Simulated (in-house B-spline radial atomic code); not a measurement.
# Lv¹⁵⁺: excited configurations in jj coupling

How much energy does it take to promote electrons of Lv¹⁵⁺ to other shells? Each configuration is solved by itself and compared with the reference.

The numbers are computed with in-house B-spline radial atomic code version 1 (Dirac-Hartree-Fock, average of configuration, Fermi nucleus, basis-set limit), except any that are marked as measured or tabulated.

## Step 1: Starting point

```
element       : livermorium (Z = 116)
charge        : +15
electrons     : 101
configuration : 1s2 2s2 2p6 3s2 3p6 3d10 4s2 4p6 4d10 4f14 5s2 5p6 5d10 5f14 6s2 6p6 6d-1
Hamiltonian   : Dirac-Coulomb
nucleus       : Fermi, rms radius 6.123 fm
```

In configurations, a minus sign after the shell means j = l − 1/2 and a plus sign j = l + 1/2; the count of electrons follows.

The configuration is taken from the isoelectronic series, and need not be the lowest at this charge.

Settings, as recorded:

```ini
Z = 116
electrons = 101.0
configuration = 1s2 2s2 2p6 3s2 3p6 3d10 4s2 4p6 4d10 4f14 5s2 5p6 5d10 5f14 6s2 6p6 6d-1
hamiltonian = dirac
method = hf
spin_polarised = False
nucleus = fermi
rms_radius = 6.122588435307758
mass_number = 293
atomic_mass = 293.204583
speed_of_light = 137.035999084
```

The reference is known from an earlier run: -52144.042431 hartree in all. Up to eight levels, counted from the top:

```
orbital  occupation  energy (eV)  <r> (bohr)
  5d3/2           4      -659.10      0.5385
  5d5/2           6      -619.53      0.5623
  6s1/2           2      -454.78      0.8278
  6p1/2           2      -403.12      0.8618
  5f5/2           6      -396.53      0.6218
  5f7/2           8      -387.37      0.6343
  6p3/2           4      -326.17       1.023
  6d3/2           1      -262.38       1.142
```

## Step 2: 1s2 2s2 2p6 3s2 3p6 3d10 4s2 4p6 4d10 4f-5 4f+8 5s2 5p6 5d10 5f14 6s2 6p6 6d+1 7s1

Settings, as recorded:

```ini
Z = 116
electrons = 101.0
configuration = 1s2 2s2 2p6 3s2 3p6 3d10 4s2 4p6 4d10 4f-5 4f+8 5s2 5p6 5d10 5f14 6s2 6p6 6d+1 7s1
hamiltonian = dirac
method = hf
spin_polarised = False
nucleus = fermi
rms_radius = 6.122588435307758
mass_number = 293
atomic_mass = 293.204583
speed_of_light = 137.035999084
```

Results of the run (chosen fields of its result record, rounded):

```text
{
  "status": "converged",
  "iterations": 10,
  "energy [hartree]": {"total": -52097.3419719, "kinetic": 77655.3102953, "nuclear": -146236.617471, "coulomb": 17192.3234717, "exact_exchange": -708.35826746},
  "breit [hartree]": {"gaunt": 102.2384, "retardation": -10.19285, "frequency_dependence": -2.97666},
  "qed [hartree]": {"uehling": -40.73986, "wichmann_kroll": 2.616173},
  "recoil [hartree]": 0.04420283,
  "orbitals [hartree, bohr; first row names the columns]": [
    ["name", "occ", "eps", "<r>"],
    ["1s1/2", 2.0, -7806.9732, 0.0091518],
    ["2s1/2", 2.0, -1633.5877, 0.037477],
    ["2p1/2", 2.0, -1595.1324, 0.028699],
    ["2p3/2", 4.0, -1105.5087, 0.042826],
    ["3s1/2", 2.0, -454.5218, 0.09999],
    ["3p1/2", 2.0, -435.09564, 0.092022],
    ["3p3/2", 4.0, -315.18769, 0.1171],
    ["3d3/2", 4.0, -284.2972, 0.099694],
    ["3d5/2", 6.0, -265.03069, 0.10639],
    ["4s1/2", 2.0, -142.48749, 0.21439],
    ["4p1/2", 2.0, -132.68345, 0.20946],
    ["4p3/2", 4.0, -97.687437, 0.25361],
    ["4d3/2", 4.0, -82.295835, 0.24471],
    ["4d5/2", 6.0, -76.99841, 0.25608],
    ["4f5/2", 5.0, -57.149576, 0.2362],
    ["4f7/2", 8.0, -55.605921, 0.23987],
    ["5s1/2", 2.0, -46.750429, 0.42181],
    ["5p1/2", 2.0, -42.175824, 0.42691],
    ["5p3/2", 4.0, -31.813964, 0.50916],
    ["5d3/2", 4.0, -25.014149, 0.53278],
    ["5d5/2", 6.0, -23.558561, 0.55563],
    ["5f5/2", 6.0, -15.250137, 0.60749],
    ["5f7/2", 8.0, -14.934132, 0.6211],
    ["6s1/2", 2.0, -17.194124, 0.81697],
    ["6p1/2", 2.0, -15.205548, 0.84826],
    ["6p3/2", 4.0, -12.360479, 1.0099],
    ["6d5/2", 1.0, -9.5954732, 1.1638],
    ["7s1/2", 1.0, -8.4092034, 1.4763]
  ],
  "sum_r [bohr^k]": {"-1": 1261.961, "1": 37.51179, "2": 25.2666},
  "energy_minus_base [hartree]": 46.7004589
}
```

Run time: 1.2 s. Hardware: 1 thread, shared host.

energy_minus_base is the energy less that of the reference run.

## Step 3: 1s2 2s2 2p6 3s2 3p6 3d10 4s2 4p6 4d10 4f14 5s2 5p6 5d10 5f14 6s2 6p-1 6p+4 6d+1 9f+1

Settings, as recorded:

```ini
Z = 116
electrons = 101.0
configuration = 1s2 2s2 2p6 3s2 3p6 3d10 4s2 4p6 4d10 4f14 5s2 5p6 5d10 5f14 6s2 6p-1 6p+4 6d+1 9f+1
hamiltonian = dirac
method = hf
spin_polarised = False
nucleus = fermi
rms_radius = 6.122588435307758
mass_number = 293
atomic_mass = 293.204583
speed_of_light = 137.035999084
```

Main fields:

```text
{
  "status": "converged",
  "iterations": 10,
  "energy [hartree]": {"total": -52131.3006388, "kinetic": 77665.5623494, "nuclear": -146340.618277, "coulomb": 17256.0006915, "exact_exchange": -712.245402656},
  "breit [hartree]": {"gaunt": 102.2201, "retardation": -10.18716, "frequency_dependence": -2.976324},
  "qed [hartree]": {"uehling": -40.72095, "wichmann_kroll": 2.614925},
  "recoil [hartree]": 0.04422412,
  "orbitals [hartree, bohr; first row names the columns]": [
    ["name", "occ", "eps", "<r>"],
    ["1s1/2", 2.0, -7805.9284, 0.0091517],
    ["2s1/2", 2.0, -1632.3507, 0.037475],
    ["2p1/2", 2.0, -1593.9295, 0.028697],
    ["2p3/2", 4.0, -1104.2457, 0.042822],
    ["3s1/2", 2.0, -453.15638, 0.099999],
    ["3p1/2", 2.0, -433.76194, 0.092038],
    ["3p3/2", 4.0, -313.8367, 0.11713],
    ["3d3/2", 4.0, -283.03491, 0.099748],
    ["3d5/2", 6.0, -263.64865, 0.10641],
    ["4s1/2", 2.0, -141.50689, 0.21479],
    ["4p1/2", 2.0, -131.75004, 0.20992],
    ["4p3/2", 4.0, -96.884131, 0.25437],
    ["4d3/2", 4.0, -81.607366, 0.24555],
    ["4d5/2", 6.0, -76.193566, 0.25715],
    ["4f5/2", 6.0, -56.261416, 0.23607],
    ["4f7/2", 8.0, -54.670108, 0.24144],
    ["5s1/2", 2.0, -46.509456, 0.42424],
    ["5p1/2", 2.0, -41.937756, 0.43013],
    ["5p3/2", 4.0, -31.76392, 0.51264],
    ["5d3/2", 4.0, -24.992946, 0.53693],
    ["5d5/2", 6.0, -23.576028, 0.56094],
    ["5f5/2", 6.0, -15.331787, 0.61715],
    ["5f7/2", 8.0, -15.022061, 0.63106],
    ["6s1/2", 2.0, -17.325629, 0.82297],
    ["6p1/2", 1.0, -15.486786, 0.85295],
    ["6p3/2", 4.0, -12.622578, 1.0131],
    ["6d5/2", 1.0, -9.8860954, 1.1651],
    ["9f7/2", 1.0, -2.3002121, 4.8833]
  ],
  "sum_r [bohr^k]": {"-1": 1262.857, "1": 40.57583, "2": 49.17055},
  "energy_minus_base [hartree]": 12.7417921
}
```

Run time: 1.3 s. Hardware: 1 thread, shared host.

## Step 4: Run with 1s2 2s2 2p6 3s2 3p6 3d10 4s2 4p6 4d10 4f14 5s2 5p6 5d-4 5d+5 5f14 6s2 6p6 6d-1 6g+1

Settings, as recorded:

```ini
Z = 116
electrons = 101.0
configuration = 1s2 2s2 2p6 3s2 3p6 3d10 4s2 4p6 4d10 4f14 5s2 5p6 5d-4 5d+5 5f14 6s2 6p6 6d-1 6g+1
hamiltonian = dirac
method = hf
spin_polarised = False
nucleus = fermi
rms_radius = 6.122588435307758
mass_number = 293
atomic_mass = 293.204583
speed_of_light = 137.035999084
```

Main fields:

```text
{
  "status": "converged",
  "iterations": 10,
  "energy [hartree]": {"total": -52125.9158498, "kinetic": 77674.3122381, "nuclear": -146349.02928, "coulomb": 17259.5819234, "exact_exchange": -710.780730956},
  "breit [hartree]": {"gaunt": 102.2444, "retardation": -10.18579, "frequency_dependence": -2.973462},
  "qed [hartree]": {"uehling": -40.72882, "wichmann_kroll": 2.61551},
  "recoil [hartree]": 0.04420861,
  "orbitals [hartree, bohr; first row names the columns]": [
    ["name", "occ", "eps", "<r>"],
    ["1s1/2", 2.0, -7805.9249, 0.0091518],
    ["2s1/2", 2.0, -1632.421, 0.037475],
    ["2p1/2", 2.0, -1594.0128, 0.028698],
    ["2p3/2", 4.0, -1104.3088, 0.042822],
    ["3s1/2", 2.0, -453.20626, 0.099996],
    ["3p1/2", 2.0, -433.83109, 0.092031],
    ["3p3/2", 4.0, -313.87498, 0.11712],
    ["3d3/2", 4.0, -283.10093, 0.099738],
    ["3d5/2", 6.0, -263.6844, 0.10641],
    ["4s1/2", 2.0, -141.50691, 0.21477],
    ["4p1/2", 2.0, -131.77752, 0.20986],
    ["4p3/2", 4.0, -96.870355, 0.25433],
    ["4d3/2", 4.0, -81.618115, 0.24547],
    ["4d5/2", 6.0, -76.160758, 0.25738],
    ["4f5/2", 6.0, -56.266015, 0.23597],
    ["4f7/2", 8.0, -54.660662, 0.24133],
    ["5s1/2", 2.0, -46.422423, 0.42363],
    ["5p1/2", 2.0, -41.911808, 0.42889],
    ["5p3/2", 4.0, -31.572601, 0.5119],
    ["5d3/2", 4.0, -24.915169, 0.53617],
    ["5d5/2", 5.0, -23.439205, 0.55933],
    ["5f5/2", 6.0, -15.217865, 0.61524],
    ["5f7/2", 8.0, -14.819211, 0.62804],
    ["6s1/2", 2.0, -17.214031, 0.8208],
    ["6p1/2", 2.0, -15.301281, 0.85291],
    ["6p3/2", 4.0, -12.37901, 1.01],
    ["6d3/2", 1.0, -9.9881382, 1.1204],
    ["6g9/2", 1.0, -4.4975204, 1.9815]
  ],
  "sum_r [bohr^k]": {"-1": 1262.93, "1": 37.85004, "2": 27.22347},
  "energy_minus_base [hartree]": 18.126581
}
```

Run time: 1.4 s. Hardware: 1 thread, shared host.

## Step 5: 1s2 2s2 2p6 3s2 3p6 3d10 4s2 4p6 4d10 4f14 5s2 5p6 5d10 5f14 6s2 6p-1 6p+4 6d+1 10s1

Settings, as recorded:

```ini
Z = 116
electrons = 101.0
configuration = 1s2 2s2 2p6 3s2 3p6 3d10 4s2 4p6 4d10 4f14 5s2 5p6 5d10 5f14 6s2 6p-1 6p+4 6d+1 10s1
hamiltonian = dirac
method = hf
spin_polarised = False
nucleus = fermi
rms_radius = 6.122588435307758
mass_number = 293
atomic_mass = 293.204583
speed_of_light = 137.035999084
```

Main fields:

```text
{
  "status": "converged",
  "iterations": 9,
  "energy [hartree]": {"total": -52131.6196186, "kinetic": 77666.6389546, "nuclear": -146342.653898, "coulomb": 17256.6411842, "exact_exchange": -712.245859322},
  "breit [hartree]": {"gaunt": 102.222, "retardation": -10.18738, "frequency_dependence": -2.976281},
  "qed [hartree]": {"uehling": -40.72199, "wichmann_kroll": 2.614985},
  "recoil [hartree]": 0.04422467,
  "orbitals [hartree, bohr; first row names the columns]": [
    ["name", "occ", "eps", "<r>"],
    ["1s1/2", 2.0, -7805.9176, 0.0091517],
    ["2s1/2", 2.0, -1632.3436, 0.037475],
    ["2p1/2", 2.0, -1593.9212, 0.028698],
    ["2p3/2", 4.0, -1104.2386, 0.042822],
    ["3s1/2", 2.0, -453.15173, 0.099999],
    ["3p1/2", 2.0, -433.75679, 0.092038],
    ["3p3/2", 4.0, -313.83149, 0.11713],
    ["3d3/2", 4.0, -283.02993, 0.099749],
    ["3d5/2", 6.0, -263.64315, 0.10641],
    ["4s1/2", 2.0, -141.50209, 0.21479],
    ["4p1/2", 2.0, -131.74474, 0.20992],
    ["4p3/2", 4.0, -96.878516, 0.25437],
    ["4d3/2", 4.0, -81.601748, 0.24555],
    ["4d5/2", 6.0, -76.187723, 0.25715],
    ["4f5/2", 6.0, -56.256031, 0.23607],
    ["4f7/2", 8.0, -54.664088, 0.24144],
    ["5s1/2", 2.0, -46.503881, 0.42423],
    ["5p1/2", 2.0, -41.931607, 0.43013],
    ["5p3/2", 4.0, -31.757204, 0.51263],
    ["5d3/2", 4.0, -24.986297, 0.53692],
    ["5d5/2", 6.0, -23.568819, 0.56094],
    ["5f5/2", 6.0, -15.324848, 0.61713],
    ["5f7/2", 8.0, -15.014194, 0.63106],
    ["6s1/2", 2.0, -17.319466, 0.82283],
    ["6p1/2", 1.0, -15.479634, 0.8529],
    ["6p3/2", 4.0, -12.614509, 1.0131],
    ["6d5/2", 1.0, -9.8771523, 1.1651],
    ["10s1/2", 1.0, -2.6191757, 4.6118]
  ],
  "sum_r [bohr^k]": {"-1": 1262.875, "1": 40.30371, "2": 46.06223},
  "energy_minus_base [hartree]": 12.4228122
}
```

Wall time 1.2 s (1 thread, shared host).

## Step 6: Run with 1s2 2s2 2p6 3s2 3p6 3d10 4s2 4p6 4d10 4f-6 4f+7 5s2 5p6 5d10 5f14 6s2 6p6 6d-1 10s1

Settings, as recorded:

```ini
Z = 116
electrons = 101.0
configuration = 1s2 2s2 2p6 3s2 3p6 3d10 4s2 4p6 4d10 4f-6 4f+7 5s2 5p6 5d10 5f14 6s2 6p6 6d-1 10s1
hamiltonian = dirac
method = hf
spin_polarised = False
nucleus = fermi
rms_radius = 6.122588435307758
mass_number = 293
atomic_mass = 293.204583
speed_of_light = 137.035999084
```

Main fields:

```text
{
  "status": "converged",
  "iterations": 9,
  "energy [hartree]": {"total": -52093.4695066, "kinetic": 77651.3733834, "nuclear": -146189.072676, "coulomb": 17152.4585442, "exact_exchange": -708.228758573},
  "breit [hartree]": {"gaunt": 102.2663, "retardation": -10.19186, "frequency_dependence": -2.975896},
  "qed [hartree]": {"uehling": -40.73421, "wichmann_kroll": 2.615849},
  "recoil [hartree]": 0.0441976,
  "orbitals [hartree, bohr; first row names the columns]": [
    ["name", "occ", "eps", "<r>"],
    ["1s1/2", 2.0, -7807.3466, 0.0091518],
    ["2s1/2", 2.0, -1633.9455, 0.037477],
    ["2p1/2", 2.0, -1595.5006, 0.028699],
    ["2p3/2", 4.0, -1105.862, 0.042825],
    ["3s1/2", 2.0, -454.88807, 0.099993],
    ["3p1/2", 2.0, -435.5179, 0.092035],
    ["3p3/2", 4.0, -315.52064, 0.1171],
    ["3d3/2", 4.0, -284.79743, 0.099738],
    ["3d5/2", 6.0, -265.30769, 0.10637],
    ["4s1/2", 2.0, -142.88995, 0.21441],
    ["4p1/2", 2.0, -133.20266, 0.20947],
    ["4p3/2", 4.0, -98.056168, 0.25365],
    ["4d3/2", 4.0, -82.895508, 0.24461],
    ["4d5/2", 6.0, -77.29342, 0.2562],
    ["4f5/2", 6.0, -57.633652, 0.23464],
    ["4f7/2", 7.0, -55.960425, 0.24154],
    ["5s1/2", 2.0, -47.165064, 0.42185],
    ["5p1/2", 2.0, -42.624295, 0.42673],
    ["5p3/2", 4.0, -32.220601, 0.50913],
    ["5d3/2", 4.0, -25.459928, 0.53232],
    ["5d5/2", 6.0, -23.954503, 0.55567],
    ["5f5/2", 6.0, -15.694966, 0.60815],
    ["5f7/2", 8.0, -15.324521, 0.61934],
    ["6s1/2", 2.0, -17.583208, 0.8165],
    ["6p1/2", 2.0, -15.652321, 0.84841],
    ["6p3/2", 4.0, -12.703038, 1.0042],
    ["6d3/2", 1.0, -10.294603, 1.1126],
    ["10s1/2", 1.0, -2.6269308, 4.5986]
  ],
  "sum_r [bohr^k]": {"-1": 1261.551, "1": 40.54666, "2": 46.11782},
  "energy_minus_base [hartree]": 50.5729242
}
```

It took 1.2 s on 1 thread, shared host.

## Step 7: Run with 1s2 2s2 2p6 3s2 3p6 3d10 4s2 4p6 4d10 4f14 5s2 5p6 5d10 5f14 6s2 6p6 6d+1

Settings, as recorded:

```ini
Z = 116
electrons = 101.0
configuration = 1s2 2s2 2p6 3s2 3p6 3d10 4s2 4p6 4d10 4f14 5s2 5p6 5d10 5f14 6s2 6p6 6d+1
hamiltonian = dirac
method = hf
spin_polarised = False
nucleus = fermi
rms_radius = 6.122588435307758
mass_number = 293
atomic_mass = 293.204583
speed_of_light = 137.035999084
```

Main fields:

```text
{
  "status": "converged",
  "iterations": 9,
  "energy [hartree]": {"total": -52143.7396599, "kinetic": 77689.2267391, "nuclear": -146456.265569, "coulomb": 17337.4713845, "exact_exchange": -714.17221433},
  "breit [hartree]": {"gaunt": 102.2641, "retardation": -10.19065, "frequency_dependence": -2.973723},
  "qed [hartree]": {"uehling": -40.72641, "wichmann_kroll": 2.615356},
  "recoil [hartree]": 0.04418978,
  "orbitals [hartree, bohr; first row names the columns]": [
    ["name", "occ", "eps", "<r>"],
    ["1s1/2", 2.0, -7804.9811, 0.0091518],
    ["2s1/2", 2.0, -1631.4729, 0.037475],
    ["2p1/2", 2.0, -1593.0528, 0.028698],
    ["2p3/2", 4.0, -1103.3747, 0.042823],
    ["3s1/2", 2.0, -452.3154, 0.1],
    ["3p1/2", 2.0, -432.92941, 0.092037],
    ["3p3/2", 4.0, -312.99831, 0.11713],
    ["3d3/2", 4.0, -282.19605, 0.099752],
    ["3d5/2", 6.0, -262.80851, 0.10642],
    ["4s1/2", 2.0, -140.68303, 0.21481],
    ["4p1/2", 2.0, -130.9393, 0.20991],
    ["4p3/2", 4.0, -96.063578, 0.2544],
    ["4d3/2", 4.0, -80.789885, 0.24559],
    ["4d5/2", 6.0, -75.372241, 0.25719],
    ["4f5/2", 6.0, -55.440783, 0.23612],
    ["4f7/2", 8.0, -53.847143, 0.24148],
    ["5s1/2", 2.0, -45.713834, 0.42438],
    ["5p1/2", 2.0, -41.166868, 0.42973],
    ["5p3/2", 4.0, -30.97846, 0.51334],
    ["5d3/2", 4.0, -24.230129, 0.53861],
    ["5d5/2", 6.0, -22.799067, 0.56219],
    ["5f5/2", 6.0, -14.586302, 0.62099],
    ["5f7/2", 8.0, -14.262711, 0.6346],
    ["6s1/2", 2.0, -16.728639, 0.82752],
    ["6p1/2", 2.0, -14.783157, 0.85974],
    ["6p3/2", 4.0, -12.03142, 1.0235],
    ["6d5/2", 1.0, -9.3370006, 1.1856]
  ],
  "sum_r [bohr^k]": {"-1": 1263.854, "1": 36.6989, "2": 23.57717},
  "energy_minus_base [hartree]": 0.30277088
}
```

Wall time 1.1 s (1 thread, shared host).

Radial density 4πr²n(r) and radial functions P(r) = rR(r):

```
r (bohr)      4πr²n    6p3/2    6d5/2
 0.00119      109.2   0.0058   0.0000
 0.00183      151.8   0.0121   0.0001
 0.00281      193.7   0.0248   0.0005
 0.00431      219.5   0.0491   0.0015
 0.00663      214.0   0.0926   0.0048
  0.0102      186.8   0.1607   0.0145
  0.0156      187.0   0.2407   0.0401
  0.0240      229.0   0.2778   0.1007
  0.0369      221.9   0.1567   0.2104
  0.0567      201.5  -0.1681   0.3222
  0.0871      242.6  -0.3703   0.2473
   0.134      174.9   0.0679  -0.1694
   0.206      191.6   0.5042  -0.4343
   0.316      97.18  -0.2815   0.1758
   0.485      81.66  -0.5965   0.6225
   0.745      43.77   0.7802  -0.3688
    1.14      12.17   1.1271  -1.1296
    1.76     0.7519   0.3069  -0.5345
    2.70   0.003566   0.0146  -0.0517
    4.15  2.799e-07   0.0001  -0.0005
```

On the record's full grid the radial density has clear maxima near r = 0.0053, 0.030, 0.087, 0.21 bohr.

X-ray form factor of the spherical density:

```
sinθ/λ (1/Å)  f (electrons)
           0        101.000
         0.1         99.296
         0.2         94.567
         0.3         87.782
         0.4         80.102
         0.6         65.564
         0.8         54.442
           1         46.502
         1.4         36.215
         1.8         29.357
         2.5         20.582
           4         12.533
           6          8.070
```

## Step 8: The excitation energies

| net move | configuration | energy above the reference (eV) | largest <r> (bohr) |
| --- | --- | --- | --- |
| 6d3/2 → 6d5/2 | 1s2 2s2 2p6 3s2 3p6 3d10 4s2 4p6 4d10 4f14 5s2 5p6 5d10 5f14 6s2 6p6 6d+1 | 8.239 | 1.19 |
| 6d3/2, 6p1/2 → 10s, 6d5/2 | 1s2 2s2 2p6 3s2 3p6 3d10 4s2 4p6 4d10 4f14 5s2 5p6 5d10 5f14 6s2 6p-1 6p+4 6d+1 10s1 | 338.04 | 4.61 |
| 6d3/2, 6p1/2 → 6d5/2, 9f7/2 | 1s2 2s2 2p6 3s2 3p6 3d10 4s2 4p6 4d10 4f14 5s2 5p6 5d10 5f14 6s2 6p-1 6p+4 6d+1 9f+1 | 346.72 | 4.88 |
| 5d5/2 → 6g9/2 | 1s2 2s2 2p6 3s2 3p6 3d10 4s2 4p6 4d10 4f14 5s2 5p6 5d-4 5d+5 5f14 6s2 6p6 6d-1 6g+1 | 493.25 | 1.98 |
| 4f5/2, 6d3/2 → 6d5/2, 7s | 1s2 2s2 2p6 3s2 3p6 3d10 4s2 4p6 4d10 4f-5 4f+8 5s2 5p6 5d10 5f14 6s2 6p6 6d+1 7s1 | 1270.78 | 1.48 |
| 4f7/2 → 10s | 1s2 2s2 2p6 3s2 3p6 3d10 4s2 4p6 4d10 4f-6 4f+7 5s2 5p6 5d10 5f14 6s2 6p6 6d-1 10s1 | 1376.16 | 4.60 |

**Reading.** At the bottom stands 6d3/2 → 6d5/2 (8.239 eV), at the top 4f7/2 → 10s (1376.16 eV). 5 of them lie more than 2 % above the ionisation threshold that Koopmans' theorem gives (262.38 eV), where such states can decay by emitting an electron. These are averages over configurations, without correlation, not spectroscopic levels.
